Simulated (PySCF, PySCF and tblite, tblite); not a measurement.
# C₇H₆F₂: a path driven as a shift of bonds, and NMR exchange, part 2 of 2

PySCF and tblite. Atoms count from 0. Earlier steps stand in the parts before.

## Step 11: Shieldings, end: CAM-B3LYP/pcSseg-1

What the job is given:

```
{"job": {"kind": "nmr", "xc": "CAM-B3LYP", "basis": "pcSseg-1", "pop": false}, "charge": 0, "multiplicity": 1}
F      2.080960    -1.548582     1.054828
C      1.007455    -0.745358     0.752602
C      1.448604     0.470294    -0.009232
C      0.602727     1.490861    -0.271386
C     -0.826280     1.464715    -0.048588
C     -1.622624     0.354780    -0.130878
C     -1.198559    -0.994051    -0.425507
C      0.016397    -1.489918    -0.110211
F      0.395564    -2.702306    -0.507053
H      2.498372     0.492116    -0.316138
H      1.013207     2.402229    -0.718656
H     -1.326696     2.431791     0.060323
H      0.507548    -0.446807     1.695102
H     -2.704533     0.512133    -0.076318
H     -1.898579    -1.663582    -0.932912
```

What it wrote:

```text
coarse grid: 13496 points
cycle   1  E = -469.5553062945  dE =  1.644e+00  |g| = 7.262e-01  |ddm| = 3.650e+00
cycle   2  E = -469.5074240490  dE =  4.788e-02  |g| = 9.557e-01  |ddm| = 1.180e+00
cycle   3  E = -469.6553153529  dE = -1.479e-01  |g| = 6.357e-02  |ddm| = 6.939e-01
cycle   4  E = -469.6560517886  dE = -7.364e-04  |g| = 3.872e-02  |ddm| = 8.831e-02
cycle   5  E = -469.6564097820  dE = -3.580e-04  |g| = 1.041e-02  |ddm| = 4.106e-02
cycle   6  E = -469.6564375159  dE = -2.773e-05  |g| = 3.626e-03  |ddm| = 1.272e-02
cycle   7  E = -469.6564419538  dE = -4.438e-06  |g| = 8.863e-04  |ddm| = 4.586e-03
final grid: 133896 points
cycle   8  E = -469.7388803933  dE = -3.273e-05  |g| = 5.676e-03  |ddm| = 2.089e-02
cycle   9  E = -469.7388781775  dE =  2.216e-06  |g| = 7.149e-03  |ddm| = 1.032e-02
cycle  10  E = -469.7388864717  dE = -8.294e-06  |g| = 5.000e-04  |ddm| = 5.526e-03
cycle  11  E = -469.7388865217  dE = -5.003e-08  |g| = 1.694e-04  |ddm| = 5.560e-04
cycle  12  E = -469.7388865307  dE = -9.001e-09  |g| = 5.804e-05  |ddm| = 2.385e-04
cycle  13  E = -469.7388865320  dE = -1.266e-09  |g| = 2.789e-05  |ddm| = 8.325e-05
cycle  14  E = -469.7388865324  dE = -3.824e-10  |g| = 7.830e-06  |ddm| = 4.560e-05
converged SCF energy = -469.7388865324

GIAO shielding tensors (ppm)
atom      isotropic    diamagn.    paramagn.     s11        s22        s33       span
  0 F      414.045     468.840     -54.796    390.476    411.346    440.312     49.835
  1 C       91.951     246.871    -154.920     66.829     77.042    131.982     65.152
  2 C       51.184     255.966    -204.782    -30.028     32.003    151.577    181.605
  3 C       48.625     254.815    -206.189    -65.738     50.766    160.847    226.585
  4 C       44.101     254.359    -210.258    -73.701     44.983    161.020    234.721
  5 C       44.417     254.353    -209.936    -71.011     41.414    162.847    233.858
  6 C       73.128     257.250    -184.122    -17.792     81.709    155.468    173.260
  7 C       22.432     252.611    -230.179    -47.933     11.680    103.549    151.481
  8 F      294.164     472.759    -178.595    172.656    305.590    404.246    231.590
  9 H       25.767      30.493      -4.726     21.556     26.921     28.826      7.270
 10 H       24.971      29.396      -4.425     22.115     24.967     27.831      5.715
 11 H       24.684      29.438      -4.754     21.818     24.857     27.377      5.559
 12 H       27.156      29.920      -2.764     22.979     26.693     31.795      8.816
 13 H       24.753      29.296      -4.543     21.554     25.514     27.190      5.636
 14 H       25.278      29.213      -3.934     22.079     25.291     28.465      6.386
```

It took 34 s on 1 thread of Arm Neoverse V1, shared host; peak memory 0.95 GiB.

In short: HOMO -7.94 eV, LUMO -0.32 eV; dipole 2.62 D.

## Step 12: The path in numbers

What the job is given:

```
{"job": {"smiles": "FC1=CC=CCC=C1F", "charge": 0, "mult": 1, "motion": "shift", "what": "shift on cycloheptatriene", "atoms": [12, 5, 1], "drives": [{"terms": [["d", [12, 5], 1], ["d", [12, 1], -1]], "neg": true, "n": 14}], "study": "path", "level": {"kind": "nmr", "xc": "CAM-B3LYP", "basis": "pcSseg-1"}, "fields": [270, 360, 600], "first": 3, "seed": 564, "refine": {"xc": "B3LYP", "basis": "def2-SVP"}, "kind": "path"}, "charge": 0, "multiplicity": 1}
F      2.288894    -1.731726     0.591263
C      1.298842    -0.887374     0.225391
C      1.550753     0.435999     0.224848
C      0.651367     1.429146    -0.293165
C     -0.682014     1.359598    -0.241766
C     -1.384477     0.280247     0.528372
C     -1.128640    -0.984144    -0.222866
C      0.096946    -1.516011    -0.273114
F      0.276384    -2.716525    -0.869838
H      2.540643     0.754689     0.519372
H      1.123960     2.279945    -0.764379
H     -1.288161     2.097549    -0.745255
H     -0.956881     0.211180     1.533132
H     -2.450959     0.478265     0.603846
H     -1.941075    -1.479471    -0.731660
```

What it wrote:

```text
stationary points (kcal/mol above the start)
  n  kind          group   xTB      DFT    lowest mode
  0  minimum      C1       0.00     0.00     114.3
  1  saddle       C1      31.81    40.72   -1201.9
  2  minimum      C1       2.32     0.17      92.4

GFN2-xTB energies: T/K, barrier G, reaction G (kcal/mol), k forward, k back (1/s)
 150.00    29.13     2.09   1.15e-30   1.29e-27
 200.00    29.22     2.10   4.94e-20   9.72e-18
 250.00    29.33     2.11   1.19e-13   8.39e-12
 298.15    29.46     2.13   1.59e-09   5.82e-08
 350.00    29.60     2.16   2.39e-06   5.31e-05
 400.00    29.75     2.18   0.000463    0.00721
 500.00    30.07     2.24      0.748       7.14

B3LYP-D3(BJ)/def2-SVP energies: T/K, barrier G, reaction G (kcal/mol), k forward, k back (1/s)
 150.00    35.34     0.25      1e-39   2.35e-39
 200.00    35.43     0.26   7.94e-27   1.53e-26
 250.00    35.55     0.27   4.38e-19   7.61e-19
 298.15    35.67     0.29   4.42e-14   7.24e-14
 350.00    35.82     0.32   3.14e-10   4.95e-10
 400.00    35.97     0.34   1.86e-07   2.86e-07
 500.00    36.29     0.40    0.00143    0.00215

CAM-B3LYP/pcSseg-1 + D3(BJ) energies: T/K, barrier G, reaction G (kcal/mol), k forward, k back (1/s)
 150.00    38.03    -0.06   1.21e-43      1e-43
 200.00    38.12    -0.05   9.16e-30   8.05e-30
 250.00    38.24    -0.04   1.96e-21   1.81e-21
 298.15    38.36    -0.02   4.72e-16   4.58e-16
 350.00    38.51     0.01   6.58e-12   6.63e-12
 400.00    38.66     0.03    6.3e-09   6.56e-09
 500.00    38.98     0.09   9.57e-05   0.000105
```

Barriers by level (kcal/mol; entropies in cal/(mol K)). Zero-point and thermal terms come from xTB in every row. ΔG‡ leaves symmetry out; the rate counts one path; effective ΔG‡, where given, is the barrier that would give that rate by Eyring's equation alone:

```csv
level,ΔE‡,with zero-point,ΔH‡,ΔS‡,ΔG‡ (298 K),ΔE of reaction,k at 298 K (1/s),effective ΔG‡
GFN2-xTB,31.81,29.01,28.57,-3.0,29.46,2.32,1.6e-09,29.46
B3LYP-D3(BJ)/def2-SVP,38.03,35.23,34.79,-3.0,35.67,0.48,4.4e-14,35.67
CAM-B3LYP/pcSseg-1 + D3(BJ),40.72,37.92,37.48,-3.0,38.36,0.17,4.7e-16,38.36
```

Sites that the driver pairs across this motion, and where their lines would merge (no couplings; faster rotations or exchange between molecules can average them sooner):

```csv
nucleus,sites: shielding (ppm),proton frequency (MHz),spread (Hz),coalescence (K),lines at 298 K
$^{19}$F,F0: 294.6; F0 (end): 414.0,600,67448,above 800,–
$^{13}$C,C5: 157.5; C5 (end): 44.4,600,17069,above 800,–
$^{13}$C,C1: 13.8; C1 (end): 92.0,600,11797,above 800,–
$^{19}$F,F8: 314.2; F8 (end): 294.2,600,11338,above 800,–
$^{1}$H,H13: 28.68; H13 (end): 24.75,600,2359,above 800,–
$^{1}$H,H12: 29.58; H12 (end): 27.16,600,1456,above 800,–
$^{13}$C,C2: 58.5; C2 (end): 51.2,600,1096,above 800,–
$^{13}$C,C4: 51.3; C4 (end): 44.1,600,1087,above 800,–
```

Rows that set an atom against itself at the end compare its shielding in the two forms.

## Step 13: Outcome

What follows sums up all 2 parts.

| quantity | value |
| --- | --- |
| barrier (CAM-B3LYP/pcSseg-1 + D3(BJ)) | ΔE‡ 40.7, ΔG‡(298 K) 38.4 kcal/mol |
| barrier (GFN2-xTB) | ΔE‡ 31.8 kcal/mol |
| rate at 298 K | 4.7e-16 s⁻¹ |
| end of the path | 0.2 kcal/mol from the start |

In words: The barrier is 40.7 kcal/mol at the DFT level (xTB: 31.8); with thermal terms and the count of paths the DFT value gives a rate of 4.7e-16 s⁻¹ at 298 K. An error of 1.4 kcal/mol changes that rate tenfold. The moving atom is hydrogen and the barrier is narrow, so tunnelling, which is left out, should speed the exchange.
